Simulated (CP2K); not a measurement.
# VNH2SCl2 (SMILES [NH2][V](=[S])([Cl])[Cl]), step by step, part 2 of 2

CP2K 2026.2.

**3. Vibrational wavenumbers at PM6 (run 2)**

molecule.xyz

```xyz
7

N      4.736210     6.747800     7.307342
V      5.543138     5.745449     6.052273
S      7.328328     5.053668     6.905238
Cl     4.122634     4.179127     5.485602
Cl     5.798652     7.020114     4.291119
H      3.850108     7.194735     7.130914
H      5.048743     6.954031     8.237775
```

calc.py

```python
import numpy as np
from ase.io import read
from ase.calculators.cp2k import CP2K
from ase.vibrations import Vibrations
from ase.thermochemistry import IdealGasThermo

atoms = read("molecule.xyz")
atoms.set_cell([11.5, 11.0, 11.9])
atoms.center()
cp2k_input = """
&FORCE_EVAL
 METHOD QUICKSTEP
 &DFT
  CHARGE 0
  MULTIPLICITY 1
  &QS
   METHOD PM6
   EPS_DEFAULT 1.0E-10
   &SE
    &COULOMB
     CUTOFF [angstrom] 50
     RC_RANGE [angstrom] 0
    &END COULOMB
    &EXCHANGE
     CUTOFF [angstrom] 50
     RC_RANGE [angstrom] 0
    &END EXCHANGE
   &END SE
  &END QS
  &POISSON
   PERIODIC NONE
   POISSON_SOLVER ANALYTIC
  &END POISSON
  &SCF
   SCF_GUESS ATOMIC
   EPS_SCF 1.0E-08
   MAX_SCF 100
   ADDED_MOS 2
   &DIAGONALIZATION
    ALGORITHM STANDARD
   &END DIAGONALIZATION
   &MIXING
    METHOD DIRECT_P_MIXING
    ALPHA 0.4
   &END MIXING
   &SMEAR ON
    METHOD FERMI_DIRAC
    ELECTRONIC_TEMPERATURE [K] 300
   &END SMEAR
  &END SCF
  &PRINT
   &MOMENTS
    PERIODIC F
    REFERENCE COM
    MAX_MOMENT 1
   &END MOMENTS
   &MULLIKEN OFF
   &END MULLIKEN
   &HIRSHFELD OFF
   &END HIRSHFELD
  &END PRINT
 &END DFT
 &SUBSYS
 &END SUBSYS
&END FORCE_EVAL
"""
cp2k = CP2K(command="cp2k.psmp -s", label="job", inp=cp2k_input, basis_set=None, basis_set_file=None, potential_file=None, pseudo_potential=None, xc=None, cutoff=None, max_scf=None, charge=None, uks=False,
            force_eval_method=None, print_level="LOW", poisson_solver=None, stress_tensor=False)
atoms.calc = cp2k
energy = atoms.get_potential_energy()
print(f"energy {energy:.6f} eV")
vib = Vibrations(atoms, delta=0.005)
vib.run()
vib.summary()
modes = vib.get_energies()[-15:]
thermo = IdealGasThermo(vib_energies=modes, potentialenergy=energy, atoms=atoms, geometry="nonlinear", symmetrynumber=1, spin=0, ignore_imag_modes=True)
thermo.get_gibbs_energy(temperature=298.15, pressure=101325.0)
```

Command:

```bash
$ OMP_NUM_THREADS=1 python calc.py
```

What it wrote:

```text
energy -997.669539 eV
---------------------
  #    meV     cm^-1
---------------------
  0    0.4i      2.9i
  1    0.3i      2.3i
  2    0.0i      0.1i
  3    0.0       0.0
  4    0.0       0.0
  5    0.2       1.3
  6   14.3     115.1
  7   15.2     122.7
  8   18.3     148.0
  9   20.4     164.5
 10   23.2     187.3
 11   36.0     290.5
 12   39.6     319.2
 13   45.6     368.2
 14   58.7     473.4
 15   72.3     582.8
 16   78.5     633.1
 17   89.8     724.0
 18  187.9    1515.5
 19  343.3    2769.2
 20  348.6    2812.0
---------------------
Zero-point energy: 0.696 eV
Enthalpy components at T = 298.15 K:
===============================
Enthalpy components at T = 298.15 K:
===============================
E_pot               -997.670 eV
E_ZPE                  0.696 eV
Cv_trans (0->T)        0.039 eV
Cv_rot (0->T)          0.039 eV
Cv_vib (0->T)          0.138 eV
-------------------------------
U                   -996.758 eV
===============================
(C_v -> C_p)           0.026 eV
-------------------------------
H                   -996.733 eV
===============================

Entropy components at T = 298.15 K and P = 101325.0 Pa:
=================================================
{"":15s}{"S":13s}     {"T*S:13s}
S_trans (1 bar)    0.0017920 eV/K        0.534 eV
S_rot              0.0012595 eV/K        0.376 eV
S_elec             0.0000000 eV/K        0.000 eV
S_vib              0.0008437 eV/K        0.252 eV
S (1 bar -> P)    -0.0000011 eV/K       -0.000 eV
-------------------------------------------------
S                  0.0038940 eV/K        1.161 eV
=================================================

Free energy components at T = 298.15 K and P = 101325.0 Pa:
=======================
    H       -996.733 eV
 -T*S         -1.161 eV
-----------------------
    G       -997.894 eV
=======================
```

job.out (excerpt; [...] marks lines left out):

```text
CP2K| version string:                                       CP2K version 2026.2
[...]
 GLOBAL| Method name                                                        CP2K
[...]
 GLOBAL| Run type                                                   ENERGY_FORCE
[...]
 *** WARNING in qs_kind_types.F:2264 :: Information provided in the input ***
 *** file regarding BASIS for KIND <N> will be ignored!                   ***
 *** WARNING in qs_kind_types.F:2264 :: Information provided in the input ***
 *** file regarding BASIS for KIND <V> will be ignored!                   ***
 *** WARNING in qs_kind_types.F:2264 :: Information provided in the input ***
 *** file regarding BASIS for KIND <S> will be ignored!                   ***
[...]
                             - Atoms:                                          7
[...]
                             - Spherical basis functions:                     42
[...]
 Number of electrons:                                                         32
[...]
     1 P_Mix/Diag. 0.40E+00    0.0     0.94734150       -32.5050226945 -3.25E+01
[...]
  *** SCF run converged in    70 steps ***
[...]
 ENERGY| Total FORCE_EVAL ( QS ) energy [hartree]            -36.663682544848321
[...]
  *** SCF run converged in    50 steps ***
  Core-core repulsion energy [eV]:                           1887.93949167107326
  Core Hamiltonian energy [eV]:                             -1570.98820364422386
  Two-electron integral energy [eV]:                        -2629.24124334523231
  Electronic energy [eV]:                                   -2885.60882531684001
  Electronic entropic energy:                                  -0.00000000000000
  Fermi energy:                                                -0.06912312073578
  Total energy [eV]:                                         -997.66933364576676
  Atomic reference energy [eV]:                               995.76302596977132
  Heat of formation [kcal/mol]:                               -43.96050282758964
[...]
 SE_DIPOLE| Moment [Debye]          3.25675713      -2.61635246      -1.63349307
 SE_DIPOLE| Derivative [a.u.]       0.00000000       0.00000000       0.00000000
 ENERGY| Total FORCE_EVAL ( QS ) energy [hartree]            -36.663674986356433
[...]
     3 DIIS/Diag.  0.94E-03    0.0     0.00967139       -36.6634608294
```

It took 8.4 s on 1 thread of Arm Neoverse N1, shared host; peak memory 0.14 GiB.

**4. Results**

This closing draws on all 2 parts.

```
                                                             quantity             value
                                  run 1, PM6: total energy at the end      -36.66368 Eh
                                            run 1, PM6: dipole moment            4.47 D
                                        run 1, PM6: heat of formation    -44.0 kcal/mol
                               run 2, PM6: lowest harmonic wavenumber          115 cm⁻¹
                              run 2, PM6: highest harmonic wavenumber         2812 cm⁻¹
                                        run 2, PM6: zero-point energy       67.2 kJ/mol
run 2, PM6: ideal-gas entropy at 298.15 K (symmetry number 1 as used)  89.8 cal/(mol K)
```

**Reading.** The optimisation (run 1, PM6) took 23 steps. All 15 modes (run 2, PM6) are real, so the shape is a minimum at this level.
